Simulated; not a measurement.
# TiCl3: the cost of one run

Method: DFT PBE, scalar-relativistic, plane waves, PAW.

1 further run of the same task is left out (it didn't finish).

## Step 1: Starting point

It takes space group I4/mmm (No. 139, tetragonal). Conventional cell: a = 5.838 Å, b = 5.838 Å, c = 5.701 Å, α = 90.00°, β = 90.00°, γ = 90.00°. Ti (site symmetry 4/mmm) has 6 Cl at 2.85 to 2.92 Å as nearest neighbours. Cl (site symmetry mmm) has 4 Cl at 2.85 to 2.92 Å and 2 Ti at 2.92 Å as nearest neighbours. Cl (site symmetry 4/mmm) is surrounded by 2 Ti at 2.85 Å and 4 Cl at 2.92 Å.

Coordinates:

```xyz
4
Lattice="-2.9188 2.9188 2.8507 2.9188 -2.9188 2.8507 2.9188 2.9188 -2.8507" Properties=species:S:1:pos:R:3 pbc="T T T"
Ti    0.0000    0.0000    0.0000
Cl    0.0000    2.9188    0.0000
Cl    2.9188    0.0000    0.0000
Cl    0.0000    0.0000    2.8507
```

Recipe of the guess: random cell by space group and Wyckoff sites (I4/mmm, No. 139). Lengths come from tabulated atomic sizes and are only a guess.

## Step 2: A first look at the guess

Contents of input.yaml:

```yaml
crystal:
  lattice:
    - [-2.91880698, 2.91880698, 2.85069176]
    - [2.91880698, -2.91880698, 2.85069176]
    - [2.91880698, 2.91880698, -2.85069176]
  atoms:
    - { symbol: Ti, position: [0.0, 0.0, 0.0], spin: 1.0 }
    - { symbol: Cl, position: [0.5, 0.0, 0.5] }
    - { symbol: Cl, position: [0.0, 0.5, 0.5] }
    - { symbol: Cl, position: [0.5, 0.5, 0.0] }
basis:
  ecutwfc: 420
kpoints:
  mp_grid: { grid: [4, 4, 4] }
hamiltonian:
  xc: pbe
scf:
  occupations: { method: gaussian, width: 0.1 }
  lower_state_search: "off"
output:
  forces: true
  stress: true
  eigenvalues: true
  populations: true
magnetization:
  spin_polarized: true
```

The run is started by

```
$ dft run input.yaml --threads 1 --pin off --max-ram 2560MiB --backend cpu --events-out ev --progress --plain --runs-dir out
```

**Question.** How long does this run take on 1 thread of Intel Xeon 6975P-C (Granite Rapids), shared host, and how much memory does it need?

About 4.9 s, with a peak of 0.4 GiB.
